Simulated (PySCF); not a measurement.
# C3H6O2Si: NMR shifts at several levels of theory, part 2 of 2

PySCF 2.14.0. Atoms count from 0. The steps go on from the part before.

### Step 8. NMR shieldings: PBE0/cc-pVTZ

What the job is given:

```
{"job": {"kind": "nmr", "xc": "PBE0", "basis": "cc-pVTZ", "pop": true}, "charge": 0, "multiplicity": 1}
C      1.372105     0.833882    -0.667572
C      0.342783     0.033263     0.043798
C      0.392085    -0.628066     1.222872
O     -0.792166    -1.273616     1.498804
Si    -1.336824    -0.730114    -0.059816
O     -2.732521     0.146217    -0.032150
H      2.293619     0.927733    -0.071349
H      1.648140     0.378345    -1.632873
H      1.016019     1.852863    -0.891779
H      1.202860    -0.742087     1.955070
H     -1.612627    -1.857794    -0.977603
H     -2.722664     0.958469     0.483709
```

With the program's defaults for keys left out, this is: GIAO PBE0/cc-pVTZ NMR shielding, non-relativistic, gas phase.

The log of the run:

```text
coarse grid: 10776 points
cycle   1  E = -557.4471773791  dE =  9.121e-01  |g| = 9.445e-01  |ddm| = 6.791e+00
cycle   2  E = -557.2222957935  dE =  2.249e-01  |g| = 1.468e+00  |ddm| = 2.901e+00
cycle   3  E = -557.6027584057  dE = -3.805e-01  |g| = 1.633e-01  |ddm| = 1.843e+00
cycle   4  E = -557.6075733976  dE = -4.815e-03  |g| = 7.870e-02  |ddm| = 3.148e-01
cycle   5  E = -557.6089094543  dE = -1.336e-03  |g| = 2.761e-02  |ddm| = 1.248e-01
cycle   6  E = -557.6090780949  dE = -1.686e-04  |g| = 5.022e-03  |ddm| = 4.185e-02
cycle   7  E = -557.6090832111  dE = -5.116e-06  |g| = 1.294e-03  |ddm| = 7.891e-03
final grid: 100200 points
cycle   8  E = -557.6001039856  dE = -5.040e-05  |g| = 1.049e-02  |ddm| = 9.145e-02
cycle   9  E = -557.6000645900  dE =  3.940e-05  |g| = 1.755e-02  |ddm| = 3.361e-02
cycle  10  E = -557.6001237691  dE = -5.918e-05  |g| = 2.022e-03  |ddm| = 2.174e-02
cycle  11  E = -557.6001246289  dE = -8.598e-07  |g| = 4.791e-04  |ddm| = 3.035e-03
cycle  12  E = -557.6001246701  dE = -4.118e-08  |g| = 1.718e-04  |ddm| = 7.274e-04
cycle  13  E = -557.6001246765  dE = -6.452e-09  |g| = 2.701e-05  |ddm| = 2.745e-04
cycle  14  E = -557.6001246767  dE = -1.651e-10  |g| = 7.738e-06  |ddm| = 4.693e-05
converged SCF energy = -557.6001246767

GIAO shielding tensors (ppm)
atom      isotropic    diamagn.    paramagn.     s11        s22        s33       span
  0 C      176.010     243.481     -67.472    164.571    173.759    189.698     25.127
  1 C       72.139     253.196    -181.057    -14.419     83.117    147.719    162.138
  2 C       19.707     253.294    -233.587    -96.217     57.893     97.445    193.662
  3 O      180.048     394.147    -214.099    115.011    170.179    254.955    139.944
  4 Si     364.491     887.982    -523.491    346.641    359.149    387.683     41.042
  5 O      262.473     376.200    -113.727    222.817    270.180    294.422     71.606
  6 H       29.583      29.616      -0.033     25.791     28.194     34.766      8.975
  7 H       29.687      29.486       0.201     25.316     27.788     35.955     10.639
  8 H       29.708      29.931      -0.223     25.338     28.183     35.602     10.264
  9 H       23.778      30.293      -6.515     21.927     22.789     26.620      4.693
 10 H       26.009      28.994      -2.984     22.558     24.093     31.377      8.819
 11 H       29.193      31.491      -2.297     22.383     24.751     40.445     18.062
```

Run time: 54 s. Hardware: 1 thread of Arm Neoverse N1, shared host; peak memory 1 GiB.

This run: δ C2 167.6, C1 115.2, C0 11.3, O3 154.8, H9 7.51, H10 5.28 ppm.

### Step 9. Nuclear shieldings: PBE0/aug-cc-pVDZ

Same as in step 8 but for these lines:

```diff
@@ -1,2 +1,2 @@
-{"job": {"kind": "nmr", "xc": "PBE0", "basis": "cc-pVTZ", "pop": true}, "charge": 0, "multiplicity": 1}
+{"job": {"kind": "nmr", "xc": "PBE0", "basis": "aug-cc-pVDZ", "pop": true}, "charge": 0, "multiplicity": 1}
 C      1.372105     0.833882    -0.667572
```

Method: GIAO PBE0/aug-cc-pVDZ NMR shielding, non-relativistic, gas phase.

The log of the run:

```text
coarse grid: 10776 points
cycle   1  E = -557.3536164568  dE =  9.528e-01  |g| = 8.802e-01  |ddm| = 9.372e+00
cycle   2  E = -557.1313631948  dE =  2.223e-01  |g| = 1.390e+00  |ddm| = 3.703e+00
cycle   3  E = -557.5002519424  dE = -3.689e-01  |g| = 1.532e-01  |ddm| = 2.178e+00
cycle   4  E = -557.5047962226  dE = -4.544e-03  |g| = 7.174e-02  |ddm| = 4.721e-01
cycle   5  E = -557.5059648412  dE = -1.169e-03  |g| = 2.499e-02  |ddm| = 1.637e-01
cycle   6  E = -557.5061130063  dE = -1.482e-04  |g| = 4.511e-03  |ddm| = 6.423e-02
cycle   7  E = -557.5061172992  dE = -4.293e-06  |g| = 1.402e-03  |ddm| = 9.728e-03
final grid: 100200 points
cycle   8  E = -557.5141078355  dE = -1.377e-05  |g| = 8.836e-03  |ddm| = 1.905e-01
cycle   9  E = -557.5140768077  dE =  3.103e-05  |g| = 1.493e-02  |ddm| = 4.705e-02
cycle  10  E = -557.5141244969  dE = -4.769e-05  |g| = 1.784e-03  |ddm| = 2.688e-02
cycle  11  E = -557.5141252340  dE = -7.371e-07  |g| = 3.339e-04  |ddm| = 4.198e-03
cycle  12  E = -557.5141252564  dE = -2.247e-08  |g| = 1.048e-04  |ddm| = 7.179e-04
cycle  13  E = -557.5141252589  dE = -2.440e-09  |g| = 2.540e-05  |ddm| = 2.734e-04
cycle  14  E = -557.5141252590  dE = -1.542e-10  |g| = 7.083e-06  |ddm| = 7.811e-05
converged SCF energy = -557.5141252590

GIAO shielding tensors (ppm)
atom      isotropic    diamagn.    paramagn.     s11        s22        s33       span
  0 C      184.346     234.719     -50.373    173.808    181.761    197.469     23.661
  1 C       83.270     196.474    -113.204      3.231     90.428    156.150    152.919
  2 C       35.125     233.893    -198.768    -71.709     69.950    107.134    178.843
  3 O      194.959     391.426    -196.467    133.859    187.034    263.985    130.125
  4 Si     415.859     886.944    -471.085    391.736    412.776    443.066     51.330
  5 O      270.610     382.081    -111.471    233.859    275.723    302.248     68.389
  6 H       29.542      31.143      -1.601     25.818     28.131     34.677      8.859
  7 H       29.679      27.244       2.435     25.365     27.828     35.843     10.478
  8 H       29.665      27.650       2.015     25.323     28.209     35.462     10.139
  9 H       23.712      33.185      -9.473     22.036     22.695     26.404      4.367
 10 H       25.990      26.155      -0.164     22.382     24.019     31.570      9.189
 11 H       29.698      33.779      -4.081     22.916     25.316     40.862     17.946
```

Run time: 34 s. Hardware: 1 thread of Arm Neoverse N1, shared host; peak memory 0.94 GiB.

This run: δ C2 160.0, C1 111.8, C0 10.8, O3 141.0, H9 7.68, H10 5.40 ppm.

### Step 10. Shielding tensors: PBE0/IGLO-III

Same as in step 9 but for these lines:

```diff
@@ -1,2 +1,2 @@
-{"job": {"kind": "nmr", "xc": "PBE0", "basis": "aug-cc-pVDZ", "pop": true}, "charge": 0, "multiplicity": 1}
+{"job": {"kind": "nmr", "xc": "PBE0", "basis": "IGLO-III", "pop": true}, "charge": 0, "multiplicity": 1}
 C      1.372105     0.833882    -0.667572
```

Level: GIAO PBE0/IGLO-III NMR shielding, non-relativistic, gas phase.

The log of the run:

```text
coarse grid: 10776 points
cycle   1  E = -557.4484359442  dE =  8.957e-01  |g| = 9.553e-01  |ddm| = 2.543e+00
cycle   2  E = -557.2060562376  dE =  2.424e-01  |g| = 1.504e+00  |ddm| = 1.292e+00
cycle   3  E = -557.6047730643  dE = -3.987e-01  |g| = 1.678e-01  |ddm| = 8.822e-01
cycle   4  E = -557.6094433048  dE = -4.670e-03  |g| = 8.735e-02  |ddm| = 1.476e-01
cycle   5  E = -557.6111175782  dE = -1.674e-03  |g| = 2.819e-02  |ddm| = 5.788e-02
cycle   6  E = -557.6112893380  dE = -1.718e-04  |g| = 5.682e-03  |ddm| = 1.907e-02
cycle   7  E = -557.6112957730  dE = -6.435e-06  |g| = 1.445e-03  |ddm| = 4.102e-03
final grid: 100200 points
cycle   8  E = -557.6154950737  dE = -7.805e-05  |g| = 9.499e-03  |ddm| = 4.249e-02
cycle   9  E = -557.6154640694  dE =  3.100e-05  |g| = 1.550e-02  |ddm| = 1.196e-02
cycle  10  E = -557.6155110738  dE = -4.700e-05  |g| = 2.012e-03  |ddm| = 8.107e-03
cycle  11  E = -557.6155118613  dE = -7.875e-07  |g| = 6.178e-04  |ddm| = 1.380e-03
cycle  12  E = -557.6155119329  dE = -7.156e-08  |g| = 2.174e-04  |ddm| = 3.870e-04
cycle  13  E = -557.6155119424  dE = -9.534e-09  |g| = 3.739e-05  |ddm| = 1.210e-04
cycle  14  E = -557.6155119427  dE = -3.001e-10  |g| = 8.703e-06  |ddm| = 2.596e-05
converged SCF energy = -557.6155119427

GIAO shielding tensors (ppm)
atom      isotropic    diamagn.    paramagn.     s11        s22        s33       span
  0 C      172.612     251.150     -78.538    160.885    170.336    186.615     25.730
  1 C       63.564     250.778    -187.214    -25.150     72.891    142.952    168.102
  2 C       11.870     248.486    -236.616   -108.394     51.483     92.520    200.914
  3 O      174.582     398.763    -224.182    110.917    164.776    248.053    137.136
  4 Si     359.321     890.762    -531.441    341.016    351.602    385.346     44.329
  5 O      255.048     382.609    -127.562    212.301    262.050    290.792     78.490
  6 H       29.641      29.510       0.130     25.826     28.286     34.810      8.985
  7 H       29.697      29.636       0.061     25.289     27.840     35.963     10.674
  8 H       29.711      30.131      -0.420     25.311     28.229     35.593     10.282
  9 H       23.786      30.129      -6.343     21.920     22.847     26.592      4.672
 10 H       26.035      28.897      -2.861     22.652     24.089     31.365      8.713
 11 H       29.458      32.312      -2.854     22.726     25.192     40.455     17.730
```

Run time: 54 s. Hardware: 1 thread of Arm Neoverse N1, shared host; peak memory 1.1 GiB.

In short: δ C2 171.9, C1 120.2, C0 11.2, O3 152.6, H9 7.59, H10 5.34 ppm.

### Step 11. Shielding tensors: PBE0/pcSseg-0

Same as in step 10 but for these lines:

```diff
@@ -1,2 +1,2 @@
-{"job": {"kind": "nmr", "xc": "PBE0", "basis": "IGLO-III", "pop": true}, "charge": 0, "multiplicity": 1}
+{"job": {"kind": "nmr", "xc": "PBE0", "basis": "pcSseg-0", "pop": true}, "charge": 0, "multiplicity": 1}
 C      1.372105     0.833882    -0.667572
```

With the program's defaults for keys left out, this is: GIAO PBE0/pcSseg-0 NMR shielding, non-relativistic, gas phase.

The log of the run:

```text
coarse grid: 10776 points
cycle   1  E = -556.3691150845  dE =  9.297e-01  |g| = 8.540e-01  |ddm| = 3.737e+00
cycle   2  E = -556.1939206121  dE =  1.752e-01  |g| = 1.304e+00  |ddm| = 2.311e+00
cycle   3  E = -556.5054728524  dE = -3.116e-01  |g| = 1.503e-01  |ddm| = 1.542e+00
cycle   4  E = -556.5102230840  dE = -4.750e-03  |g| = 6.626e-02  |ddm| = 2.645e-01
cycle   5  E = -556.5111831732  dE = -9.601e-04  |g| = 2.487e-02  |ddm| = 9.397e-02
cycle   6  E = -556.5113358084  dE = -1.526e-04  |g| = 2.272e-03  |ddm| = 3.072e-02
cycle   7  E = -556.5113365399  dE = -7.315e-07  |g| = 1.502e-03  |ddm| = 4.170e-03
final grid: 100200 points
cycle   8  E = -556.4933184490  dE = -1.864e-05  |g| = 5.000e-03  |ddm| = 1.757e-02
cycle   9  E = -556.4933093375  dE =  9.112e-06  |g| = 8.135e-03  |ddm| = 1.527e-02
cycle  10  E = -556.4933239245  dE = -1.459e-05  |g| = 1.209e-03  |ddm| = 1.007e-02
cycle  11  E = -556.4933242523  dE = -3.278e-07  |g| = 2.097e-04  |ddm| = 1.385e-03
cycle  12  E = -556.4933242593  dE = -7.008e-09  |g| = 8.833e-05  |ddm| = 2.929e-04
cycle  13  E = -556.4933242610  dE = -1.643e-09  |g| = 1.520e-05  |ddm| = 1.084e-04
cycle  14  E = -556.4933242610  dE = -6.048e-11  |g| = 2.996e-06  |ddm| = 2.676e-05
converged SCF energy = -556.4933242610

GIAO shielding tensors (ppm)
atom      isotropic    diamagn.    paramagn.     s11        s22        s33       span
  0 C      179.470     241.942     -62.472    165.912    178.043    194.456     28.544
  1 C       76.522     269.059    -192.537    -16.467     94.643    151.390    167.857
  2 C       10.395     261.069    -250.674   -107.603     41.934     96.853    204.456
  3 O      185.118     409.485    -224.367     82.576    198.270    274.508    191.932
  4 Si     346.043     875.084    -529.040    321.215    347.351    369.565     48.349
  5 O      276.362     399.976    -123.614    240.519    262.394    326.174     85.655
  6 H       31.027      28.634       2.393     27.190     29.262     36.627      9.437
  7 H       31.080      28.154       2.926     26.037     29.450     37.752     11.714
  8 H       31.144      28.339       2.805     26.107     29.831     37.493     11.386
  9 H       25.373      30.097      -4.725     23.962     24.533     27.622      3.660
 10 H       26.674      28.044      -1.370     23.020     24.152     32.850      9.829
 11 H       30.497      30.289       0.208     24.204     26.415     40.870     16.666
```

It took 8.8 s on 1 thread of Arm Neoverse N1, shared host; peak memory 0.45 GiB.

Key values: δ C2 183.1, C1 117.0, C0 14.0, O3 152.7, H9 7.46, H10 6.16 ppm.

### Step 12. Nuclear shieldings: PBE0/pcSseg-2

Same as in step 11 but for these lines:

```diff
@@ -1,2 +1,2 @@
-{"job": {"kind": "nmr", "xc": "PBE0", "basis": "pcSseg-0", "pop": true}, "charge": 0, "multiplicity": 1}
+{"job": {"kind": "nmr", "xc": "PBE0", "basis": "pcSseg-2", "pop": true}, "charge": 0, "multiplicity": 1}
 C      1.372105     0.833882    -0.667572
```

Method: GIAO PBE0/pcSseg-2 NMR shielding, non-relativistic, gas phase.

The log of the run:

```text
coarse grid: 10776 points
cycle   1  E = -557.4566780593  dE =  8.986e-01  |g| = 9.484e-01  |ddm| = 2.546e+00
cycle   2  E = -557.2207578182  dE =  2.359e-01  |g| = 1.477e+00  |ddm| = 1.683e+00
cycle   3  E = -557.6135493554  dE = -3.928e-01  |g| = 1.661e-01  |ddm| = 1.195e+00
cycle   4  E = -557.6184274745  dE = -4.878e-03  |g| = 7.941e-02  |ddm| = 1.725e-01
cycle   5  E = -557.6198110732  dE = -1.384e-03  |g| = 2.745e-02  |ddm| = 6.885e-02
cycle   6  E = -557.6199761231  dE = -1.650e-04  |g| = 5.701e-03  |ddm| = 2.283e-02
cycle   7  E = -557.6199826948  dE = -6.572e-06  |g| = 1.360e-03  |ddm| = 5.118e-03
final grid: 100200 points
cycle   8  E = -557.6180229248  dE = -7.153e-05  |g| = 9.024e-03  |ddm| = 3.764e-02
cycle   9  E = -557.6179936858  dE =  2.924e-05  |g| = 1.501e-02  |ddm| = 1.413e-02
cycle  10  E = -557.6180385265  dE = -4.484e-05  |g| = 1.796e-03  |ddm| = 9.821e-03
cycle  11  E = -557.6180391977  dE = -6.712e-07  |g| = 4.779e-04  |ddm| = 1.530e-03
cycle  12  E = -557.6180392388  dE = -4.106e-08  |g| = 1.891e-04  |ddm| = 4.148e-04
cycle  13  E = -557.6180392463  dE = -7.560e-09  |g| = 3.021e-05  |ddm| = 1.309e-04
cycle  14  E = -557.6180392465  dE = -1.814e-10  |g| = 8.242e-06  |ddm| = 3.015e-05
converged SCF energy = -557.6180392465

GIAO shielding tensors (ppm)
atom      isotropic    diamagn.    paramagn.     s11        s22        s33       span
  0 C      172.431     239.005     -66.574    160.649    170.213    186.430     25.781
  1 C       63.204     260.320    -197.116    -26.923     73.126    143.409    170.332
  2 C       10.339     254.034    -243.694   -111.109     49.902     92.225    203.335
  3 O      174.117     392.746    -218.628    109.151    164.278    248.923    139.772
  4 Si     352.735     876.182    -523.447    335.194    345.044    377.968     42.775
  5 O      255.320     384.005    -128.685    213.229    261.823    290.909     77.680
  6 H       29.499      28.735       0.764     25.682     28.086     34.729      9.047
  7 H       29.591      28.846       0.746     25.127     27.694     35.953     10.826
  8 H       29.606      29.516       0.090     25.131     28.105     35.582     10.450
  9 H       23.697      30.674      -6.977     21.849     22.780     26.461      4.613
 10 H       25.940      28.459      -2.519     22.622     23.986     31.211      8.589
 11 H       29.034      31.847      -2.813     22.330     24.515     40.257     17.927
```

It took 75 s on 1 thread of Arm Neoverse N1, shared host; peak memory 1.2 GiB.

This run: δ C2 173.8, C1 120.9, C0 11.7, O3 154.0, H9 7.55, H10 5.31 ppm.

### Step 13. Side by side: NMR shifts

Shifts (ppm) of some atoms, chosen among heavy atoms and hydrogens apart, with basis size and wall time:

| run | C2 | C1 | H10 | H11 | O3 | O5 | Si4 | functions | time |
| --- | --- | --- | --- | --- | --- | --- | --- | --- | --- |
| PBE0/6-31G* | 155.9 | 104.7 | 5.52 | 2.39 | 128.0 | 60.6 | 6.8 | 100 | 13 s |
| PBE0/6-311+G(2d,p) | 166.6 | 115.9 | 5.42 | 1.73 | 147.2 | 68.5 | -8.8 | 206 | 34 s |
| PBE0/def2-SVP | 160.4 | 109.6 | 5.00 | 2.19 | 149.5 | 68.6 | -16.3 | 118 | 15 s |
| PBE0/def2-TZVP | 168.4 | 116.4 | 5.45 | 1.85 | 156.8 | 75.1 | -13.1 | 228 | 41 s |
| PBE0/cc-pVDZ | 160.4 | 111.7 | 5.02 | 1.95 | 148.8 | 68.8 | -7.2 | 118 | 16 s |
| PBE0/cc-pVTZ | 167.6 | 115.2 | 5.28 | 2.10 | 154.8 | 72.4 | -4.5 | 268 | 54 s |
| PBE0/aug-cc-pVDZ | 160.0 | 111.8 | 5.40 | 1.70 | 141.0 | 65.3 | 0.9 | 196 | 34 s |
| PBE0/IGLO-III | 171.9 | 120.2 | 5.34 | 1.92 | 152.6 | 72.1 | -14.0 | 279 | 54 s |
| PBE0/pcSseg-0 | 183.1 | 117.0 | 6.16 | 2.34 | 152.7 | 61.5 | 2.5 | 70 | 8.8 s |
| PBE0/pcSseg-2 | 173.8 | 120.9 | 5.31 | 2.21 | 154.0 | 72.8 | -11.5 | 307 | 75 s |

### Step 14. Summary of results

The summary covers parts 1 to 2.

| quantity | value |
| --- | --- |
| point group | C1 |
| rotational constants (main isotopes) | 4.81, 2.45, 1.81 GHz |
| 13C shifts against TMS (PBE0/6-31G*) | 155.9, 104.7, 11.7 ppm |
| 1H shifts against TMS (PBE0/6-31G*, means over atoms taken as alike) | 7.29, 5.52, 2.39, 1.40 ppm |
| 17O shifts against H2O (PBE0/6-31G*) | 128.0, 60.6 ppm |
| 29Si shifts against TMS (PBE0/6-31G*) | 6.8 ppm |
| range of the shift of O3 | 128.0 to 156.8 ppm |

What this shows: Single values in the summary come from the first sound run of each kind (PBE0/6-31G*), which need not be the best level. The start of the PBE0/def2-SVP relaxation was shaken at random by about 0.01 Å, so part of the energy gained, and of the first lengths quoted, undoes that. Relaxing lowered the energy by 0.255 eV in 9 steps; the close pair that moved most is C1–Si4, from 1.900 to 1.848 Å. At PBE0/6-31G*: Shielding is most anisotropic at C2 (span 176 ppm, paramagnetic term -220 ppm). In ppm, O3 moves most: its shift spreads over 28.8 ppm, from 128.0 (PBE0/6-31G*) to 156.8 (PBE0/def2-TZVP).
